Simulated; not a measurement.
# TePb: the cell at several levels of theory, part 3 of 4

Plane waves.

## (4) Relaxing with PBEsol

It starts from the cell of step 2.

File input.yaml:

```yaml
crystal:
  lattice:
    - [0.0, 3.2860552957, 3.2860552957]
    - [3.2860552957, 0.0, 3.2860552957]
    - [3.2860552957, 3.2860552957, 0.0]
  atoms:
    - { symbol: Te, position: [0.5, 0.5, 0.5] }
    - { symbol: Pb, position: [0.0, 0.0, 0.0] }
kpoints:
  mp_grid: { grid: [6, 6, 6] }
hamiltonian:
  xc: pbesol
scf:
  occupations: { method: fermi_dirac, width: 0.02 }
relax:
  f_tol: 0.005
  cell: {}
```

On the command line:

```bash
> dft run input.yaml --threads 2 --pin off --max-ram 2211MiB --backend cpu --events-out ev --progress --plain --runs-dir out
```

What it wrote:

```text
Warning: RAYON_NUM_THREADS=2 ignored (pool sized by the plan → 2); use --threads N
Engine: dft, x86_64-unknown-linux-gnu
Pseudopotentials: kind: paw
Pseudopotential: Te, paw, valence charge 16, recommended cutoff 420 eV (normal), Te.paw
Pseudopotential: Pb, paw, valence charge 14, recommended cutoff 420 eV (normal), Pb.paw
Functional definition: PBEsol
  exchange = pbesol_x
  correlation = pbesol_c
Crystal: 2 atoms, lattice volume = 70.967 Å³
Basis set: ecut = 420 eV, 1411 PW (Γ), exchange–correlation on 64×64×64 points (8 copies of the dense FFT grid, shifted against one another)
Bands: 19, of which v1, the nominal top of the filled ones, is band 15 counted from 1 (14 counted from 0)
Symmetry: 48 space group operations
Space group: Fm-3m (ITA 225), of the structure as read, at distance tolerance 4.1e-5 Å
k-points: 16 of 216
Non-local potential: Te, projectors of the file, l = 0: 2, l = 1: 2, l = 2: 2, l = 3: 2
Non-local potential: Pb, projectors of the file, l = 0: 2, l = 1: 2, l = 2: 2, l = 3: 2
PAW form: soft (Blöchl's): semilocal exchange-correlation on the pseudo side does not see the compensation charge
PAW frozen core: Te, regenerated for the run's functional, and the local potential with it (the file was generated under x = pbe(κ = 0.804, μ = 0.2195149727645171), c = pbe(β = 0.06672455060314922))
PAW frozen core: Pb, regenerated for the run's functional, and the local potential with it (the file was generated under x = pbe(κ = 0.804, μ = 0.2195149727645171), c = pbe(β = 0.06672455060314922))
PAW one-centre angular grid: Te, 590 points (default); XC on 64 Gauss nodes
PAW one-centre angular grid: Pb, 590 points (default); XC on 64 Gauss nodes
Initial density: superposition of atomic densities (neutral atoms: chi_scale 0, normalization atom), corrected by the library's trained network
Initial wavefunctions: pseudopotential atomic-orbital guess
Functional: x = pbesol(κ = 0.804, μ = 0.12345679012345678), c = pbesol(β = 0.046)
SCF iter   1: F=—  HF=-18657.163058 eV  |F-HF|=—  |Δ(HF+E_count)|=         —  Δρ=2.12e-3  dr2=5.80e-3  ethr=1.77e-3  ⟨swp⟩=6.8  Hψ=1582  notcnv=0
preconditioner: auto → none  [insulator: Δε(μ)=0.745 eV  Ē_g=14.498 eV  σ=0.020 eV  W_gap=1.00  n_scr=14 (ndim 8)  ℏωp=19.7 eV  f_vac=0.019  D(μ)=0.00/eV (n_scr^D=0)  ε∞_Penn≈2.8]
SCF iter   2: F=—  HF=-18657.159394 eV  |F-HF|=—  |Δ(HF+E_count)|=   3.66e-3  Δρ=8.86e-4  dr2=6.72e-4  ethr=1.93e-5  ⟨swp⟩=3.2  Hψ=729  notcnv=0
SCF iter   3: F=—  HF=-18657.159253 eV  |F-HF|=—  |Δ(HF+E_count)|=   1.41e-4  Δρ=3.25e-4  dr2=6.41e-5  ethr=2.24e-6  ⟨swp⟩=2.0  Hψ=486  notcnv=0
SCF iter   4: F=—  HF=-18657.159270 eV  |F-HF|=—  |Δ(HF+E_count)|=   1.70e-5  Δρ=1.47e-4  dr2=1.29e-5  ethr=2.14e-7  ⟨swp⟩=1.1  Hψ=305  notcnv=0
SCF iter   5: F=—  HF=-18657.159275 eV  |F-HF|=—  |Δ(HF+E_count)|=   4.96e-6  Δρ=2.62e-5  dr2=4.13e-7  ethr=4.29e-8  ⟨swp⟩=2.0  Hψ=356  notcnv=0
SCF iter   6: F=-18657.159275 eV  HF=-18657.159275 eV  |F-HF|=1.11e-9  |Δ(HF+E_count)|=   1.27e-7  Δρ=2.33e-6  dr2=2.78e-9  ethr=3.33e-10  ⟨swp⟩=5.0  Hψ=1131  notcnv=0
SCF 1 converged in 6 iterations: F = -18657.159275 eV  dr2 = 2.78e-9
relax step   1: F+E_penalty+E_count = -18657.15927544 eV  Δ(F+E_penalty+E_count) = +0.000e0 eV  max|allowed force component| = 7.757e-29 eV/Å  Δτ_max = 0.0000 Å  P = -2.337 GPa  Ω = 70.967 Å³  (6 SCF iters, dr2 threshold 1.00e-7 eV, accepted)
Crystal: 2 atoms, lattice volume = 66.042 Å³
Basis set: ecut = 420 eV, 1243 PW (Γ), exchange–correlation on 64×64×64 points (8 copies of the dense FFT grid, shifted against one another)
Initial density: handed on by an earlier stage of this run
Initial wavefunctions: those handed on with the density
iter 1 solved again at ethr=3.72e-6 eV; its pass at ethr=3.10e-3 eV (dr2=1.11e-3 eV) is discarded
SCF iter   1: F=—  HF=-18657.189932 eV  |F-HF|=—  |Δ(HF+E_count)|=         —  Δρ=1.10e-3  dr2=9.92e-4  ethr=3.72e-6  ⟨swp⟩=2.9  Hψ=2266  notcnv=0
preconditioner: auto → none  [insulator: Δε(μ)=0.617 eV  Ē_g=14.730 eV  σ=0.020 eV  W_gap=1.00  n_scr=14 (ndim 8)  ℏωp=20.4 eV  f_vac=0.005  D(μ)=0.00/eV (n_scr^D=0)  ε∞_Penn≈2.9]
SCF iter   2: F=—  HF=-18657.189885 eV  |F-HF|=—  |Δ(HF+E_count)|=   4.74e-5  Δρ=5.21e-4  dr2=2.24e-4  ethr=3.31e-6  ⟨swp⟩=1.0  Hψ=304  notcnv=0
SCF iter   3: F=—  HF=-18657.189901 eV  |F-HF|=—  |Δ(HF+E_count)|=   1.60e-5  Δρ=4.05e-5  dr2=1.04e-6  ethr=7.45e-7  ⟨swp⟩=2.0  Hψ=359  notcnv=0
SCF iter   4: F=—  HF=-18657.189904 eV  |F-HF|=—  |Δ(HF+E_count)|=   3.76e-6  Δρ=1.74e-5  dr2=1.00e-7  ethr=3.46e-9  ⟨swp⟩=2.0  Hψ=464  notcnv=0
iter 5 did not close the SCF: its close was put off for the readings that it lacked (scf_convergence_deferred on its scf_iter line)
SCF iter   5: F=-18657.189904 eV  HF=-18657.189904 eV  |F-HF|=1.44e-9  |Δ(HF+E_count)|=   1.14e-8  Δρ=5.19e-6  dr2=9.59e-9  ethr=3.35e-10  ⟨swp⟩=2.0  Hψ=412  notcnv=0
SCF iter   6: F=-18657.189904 eV  HF=-18657.189904 eV  |F-HF|=1.09e-10  |Δ(HF+E_count)|=  9.64e-10  Δρ=1.01e-6  dr2=4.44e-10  ethr=3.20e-11  ⟨swp⟩=1.9  Hψ=1056  notcnv=0
SCF 2 converged in 6 iterations: F = -18657.189904 eV  dr2 = 4.44e-10
relax step   2: F+E_penalty+E_count = -18657.18990439 eV  Δ(F+E_penalty+E_count) = -3.063e-2 eV  max|allowed force component| = 5.575e-29 eV/Å  Δτ_max = 0.0000 Å  P = +0.589 GPa  Ω = 66.042 Å³  energy of the carried Pulay correction = +6.730e-4 eV  (6 SCF iters, dr2 threshold 2.00e-7 eV, accepted)
Crystal: 2 atoms, lattice volume = 66.977 Å³
Basis set: ecut = 420 eV, 1363 PW (Γ), exchange–correlation on 64×64×64 points (8 copies of the dense FFT grid, shifted against one another)
iter 1 solved again at ethr=2.54e-7 eV; its pass at ethr=3.10e-3 eV (dr2=7.61e-5 eV) is discarded
SCF iter   1: F=—  HF=-18657.191276 eV  |F-HF|=—  |Δ(HF+E_count)|=         —  Δρ=2.23e-4  dr2=4.15e-5  ethr=2.54e-7  ⟨swp⟩=3.0  Hψ=2067  notcnv=0
preconditioner: auto → none  [insulator: Δε(μ)=0.650 eV  Ē_g=14.682 eV  σ=0.020 eV  W_gap=1.00  n_scr=14 (ndim 8)  ℏωp=20.3 eV  f_vac=0.011  D(μ)=0.00/eV (n_scr^D=0)  ε∞_Penn≈2.9]
SCF iter   2: F=—  HF=-18657.191277 eV  |F-HF|=—  |Δ(HF+E_count)|=   2.18e-7  Δρ=1.04e-4  dr2=8.90e-6  ethr=1.38e-7  ⟨swp⟩=1.1  Hψ=305  notcnv=0
SCF iter   3: F=—  HF=-18657.191278 eV  |F-HF|=—  |Δ(HF+E_count)|=   1.87e-6  Δρ=3.71e-5  dr2=1.83e-6  ethr=2.97e-8  ⟨swp⟩=3.0  Hψ=467  notcnv=0
SCF iter   4: F=-18657.191278 eV  HF=-18657.191278 eV  |F-HF|=1.21e-9  |Δ(HF+E_count)|=   5.56e-7  Δρ=8.77e-6  dr2=2.99e-8  ethr=6.67e-10  ⟨swp⟩=3.7  Hψ=1259  notcnv=0
SCF 3 converged in 4 iterations: F = -18657.191278 eV  dr2 = 2.99e-8
relax step   3: F+E_penalty+E_count = -18657.19127793 eV  Δ(F+E_penalty+E_count) = -1.374e-3 eV  max|allowed force component| = 1.190e-29 eV/Å  Δτ_max = 0.0000 Å  P = -0.064 GPa  Ω = 66.977 Å³  energy of the carried Pulay correction = +5.389e-4 eV  (4 SCF iters, dr2 threshold 2.00e-7 eV, accepted)
Crystal: 2 atoms, lattice volume = 66.885 Å³
Basis set: ecut = 420 eV, 1291 PW (Γ), exchange–correlation on 64×64×64 points (8 copies of the dense FFT grid, shifted against one another)
iter 1 solved again at ethr=1.06e-8 eV; its pass at ethr=3.10e-3 eV (dr2=3.17e-6 eV) is discarded
SCF iter   1: F=—  HF=-18657.191309 eV  |F-HF|=—  |Δ(HF+E_count)|=         —  Δρ=2.35e-5  dr2=4.60e-7  ethr=1.06e-8  ⟨swp⟩=3.0  Hψ=1959  notcnv=0
preconditioner: auto → none  [insulator: Δε(μ)=0.646 eV  Ē_g=14.687 eV  σ=0.020 eV  W_gap=1.00  n_scr=14 (ndim 8)  ℏωp=20.3 eV  f_vac=0.009  D(μ)=0.00/eV (n_scr^D=0)  ε∞_Penn≈2.9]
SCF iter   2: F=—  HF=-18657.191310 eV  |F-HF|=—  |Δ(HF+E_count)|=   7.13e-7  Δρ=1.06e-5  dr2=9.81e-8  ethr=1.53e-9  ⟨swp⟩=1.0  Hψ=304  notcnv=0
iter 3 did not close the SCF: its close was put off for the readings that it lacked (scf_convergence_deferred on its scf_iter line)
SCF iter   3: F=-18657.191310 eV  HF=-18657.191310 eV  |F-HF|=1.16e-10  |Δ(HF+E_count)|=   1.34e-8  Δρ=8.47e-7  dr2=3.87e-10  ethr=3.27e-10  ⟨swp⟩=2.0  Hψ=361  notcnv=0
iter 4 did not close the SCF: its close was put off for the readings that it lacked (scf_convergence_deferred on its scf_iter line)
SCF iter   4: F=-18657.191310 eV  HF=-18657.191310 eV  |F-HF|=2.55e-11  |Δ(HF+E_count)|=  1.56e-10  Δρ=3.92e-7  dr2=5.74e-11  ethr=1.29e-12  ⟨swp⟩=2.0  Hψ=464  notcnv=0
iter 5 did not close the SCF: its close was put off for the readings that it lacked (scf_convergence_deferred on its scf_iter line)
SCF iter   5: F=-18657.191310 eV  HF=-18657.191310 eV  |F-HF|=7.28e-12  |Δ(HF+E_count)|=  7.28e-12  Δρ=3.94e-8  dr2=1.88e-12  ethr=1.00e-12  ⟨swp⟩=1.0  Hψ=304  notcnv=0
SCF iter   6: F=-18657.191310 eV  HF=-18657.191310 eV  |F-HF|=7.28e-12  |Δ(HF+E_count)|=    0.00e0  Δρ=6.82e-9  dr2=2.35e-14  ethr=1.00e-12  ⟨swp⟩=1.7  Hψ=718  notcnv=0
SCF 4 converged in 6 iterations: F = -18657.191310 eV  dr2 = 2.35e-14
relax step   4: F+E_penalty+E_count = -18657.19130976 eV  Δ(F+E_penalty+E_count) = -3.183e-5 eV  max|allowed force component| = 8.677e-30 eV/Å  Δτ_max = 0.0000 Å  P = -0.001 GPa  Ω = 66.885 Å³  energy of the carried Pulay correction = +5.521e-4 eV  (6 SCF iters, dr2 threshold 1.02e-8 eV, accepted)
Initial wavefunctions: pseudopotential atomic-orbital guess (no wavefunctions were taken with the density)
iter 1 solved again at ethr=2.24e-7 eV; its pass at ethr=3.10e-3 eV (dr2=6.71e-5 eV) is discarded
SCF iter   1: F=—  HF=-18657.190783 eV  |F-HF|=—  |Δ(HF+E_count)|=         —  Δρ=6.57e-5  dr2=5.03e-7  ethr=2.24e-7  ⟨swp⟩=3.5  Hψ=2477  notcnv=0
preconditioner: auto → none  [insulator: Δε(μ)=0.646 eV  Ē_g=14.687 eV  σ=0.020 eV  W_gap=1.00  n_scr=14 (ndim 8)  ℏωp=20.3 eV  f_vac=0.010  D(μ)=0.00/eV (n_scr^D=0)  ε∞_Penn≈2.9]
SCF iter   2: F=—  HF=-18657.190783 eV  |F-HF|=—  |Δ(HF+E_count)|=   6.00e-8  Δρ=3.05e-5  dr2=9.85e-8  ethr=1.68e-9  ⟨swp⟩=2.1  Hψ=545  notcnv=0
SCF iter   3: F=—  HF=-18657.190783 eV  |F-HF|=—  |Δ(HF+E_count)|=   8.19e-8  Δρ=5.11e-6  dr2=3.46e-9  ethr=3.28e-10  ⟨swp⟩=3.0  Hψ=558  notcnv=0
SCF iter   4: F=—  HF=-18657.190783 eV  |F-HF|=—  |Δ(HF+E_count)|=   3.26e-9  Δρ=7.44e-7  dr2=1.72e-10  ethr=1.15e-11  ⟨swp⟩=2.2  Hψ=491  notcnv=0
SCF iter   5: F=—  HF=-18657.190783 eV  |F-HF|=—  |Δ(HF+E_count)|=  6.18e-11  Δρ=2.82e-7  dr2=7.29e-11  ethr=1.00e-12  ⟨swp⟩=6.9  Hψ=1497  notcnv=0
SCF iter   6: F=-18657.190783 eV  HF=-18657.190783 eV  |F-HF|=3.64e-12  |Δ(HF+E_count)|=  1.09e-11  Δρ=3.94e-8  dr2=5.18e-13  ethr=1.00e-12  ⟨swp⟩=5.6  Hψ=1462  notcnv=0
SCF 5 converged in 6 iterations: F = -18657.190783 eV  dr2 = 5.18e-13
relax step   5: F+E_penalty+E_count = -18657.19078338 eV  Δ(F+E_penalty+E_count) = +5.264e-4 eV  max|allowed force component| = 1.137e-29 eV/Å  Δτ_max = 0.0000 Å  P = -0.005 GPa  Ω = 66.885 Å³  stress off target by 4.76e-3 GPa  SCF on the basis re-selected at this cell (its energy is not comparable with the rows above)  (6 SCF iters)
basis re-selected at this cell: Δ(F+E_penalty+E_count) = +5.264e-4 eV, ΔP = -0.004 GPa vs the last step (what re-selecting the basis moved, of the pressure what is left beyond the Pulay correction that the steps carried, after the strain that the cell walked since its last selection, with what the two solves' SCF thresholds leave and, on support functions, any second-order correction that the steps lacked; it is no measure of the basis error at this ecutwfc). This SCF's stress stands 4.76e-3 GPa from its target on what of the cell is left free (relax.cell.stress_tol is 5.00e-2 GPa) and its largest allowed force component is 1.14e-29 eV/Å (relax.f_tol is 5.00e-3 eV/Å): within both
SCF converged after 6 iterations
Free energy (F): -18657.190783 eV
Harris-Foulkes:  -18657.190783 eV  (|F-HF|=3.64e-12)
Internal energy: -18657.190783 eV  (E = F + TS)
E sigma→0 (E₀):  -18657.190783 eV
Fermi energy:    8.996697 eV
--- Per-component energies (eV) ---
  E_band       = -316.918550
  E_kinetic    = 468.845483
  E_local      = -2376.287612  (includes V_loc(G=0)·N_el)
  E_nonlocal   = 44.295167
  E_hartree    = 1248.497956
  E_xc         = -342.864083
  E_vxc        = -237.413901  (∫ρ·V_xc dr)
  E_paw        = -14839.053080  (= ΣΔE_a)
  E_vpaw       = -713.353434  (= ΣTr[D̂ρ^β])
  E_aug_tail   = -0.000163  (compensation charges beyond the density's cutoff)
  E_ewald      = -2861.061382
  E_core_change = 0.436932  (= ΣΔE_core)
  E_smearing   = -0.000000  (= −TS)
  E_closure    = 0.000000  (closes the sum)
  Σ components = -18657.190783   (vs F -18657.190783, Δ=0.00e0)
--- Forces (eV/Å), atoms counted from 1 ---
  atom   1  Te     0.00000000    -0.00000000     0.00000000
  atom   2  Pb    -0.00000000     0.00000000     0.00000000
  max |Σ_I F_I| component: 2.14e-29 eV/Å
--- Stress (GPa, compression-positive) ---
       -0.004756      -0.000000      -0.000000
       -0.000000      -0.004756      -0.000000
       -0.000000      -0.000000      -0.004756
  P = ⅓ Tr σ = -0.0048 GPa (-0.048 kbar)
--- Relaxed structure (4 steps of the walk, 4 accepted, 1 SCFs on fresh bases) ---
  F+E_penalty+E_count = -18657.19078338 eV   max|allowed force component| = 1.137e-29 eV/Å   (the final SCF, on the basis selected at the relaxed cell)
  cell:  # Å, volume = 66.8848 Å³
    - [-6.369215041119488e-35, 3.22180498417508, 3.22180498417508]
    - [3.22180498417508, 2.229225264391821e-34, 3.22180498417508]
    - [3.22180498417508, 3.22180498417508, -2.9935310693261586e-34]
  atoms:
    - { symbol: Te, position: [0.5, 0.5, 0.5] }
    - { symbol: Pb, position: [1.465229409643662e-34, -9.768196064298999e-35, -1.1721835277155217e-34] }
```

Wall time 2.6 s (2 threads of Intel Xeon 6975P-C (Granite Rapids), shared host); peak memory 0.4 GiB.

The steps:

| step | energy change (meV/atom) | largest force (eV/Å) | pressure (GPa) | volume (Å³/atom) |
| --- | --- | --- | --- | --- |
| 1 | 0.0 | 0.0000 | -2.34 | 35.483 |
| 2 | -15.3 | 0.0000 | 0.59 | 33.021 |
| 3 | -16.0 | 0.0000 | -0.06 | 33.489 |
| 4 | -16.0 | 0.0000 | 0.00 | 33.442 |
| 5 | -15.8 | 0.0000 | 0.00 | 33.442 |

Step 5 solves the same cell on a plane-wave basis chosen anew, so the energy can jump there without a move.

The table lists every geometry solved, with passes on a fresh basis, whose energies don't compare exactly with the rows above.

|  | before | after | change |
| --- | --- | --- | --- |
| a (Å) | 6.572 | 6.444 | -1.96 % |
| volume (Å³/atom) | 35.483 | 33.442 | -5.75 % |
| shortest distance (Å) | 3.286 | 3.222 | -1.96 % |
| space group | Fm-3m | Fm-3m | same |

(Part 3 of 4 ends here.)
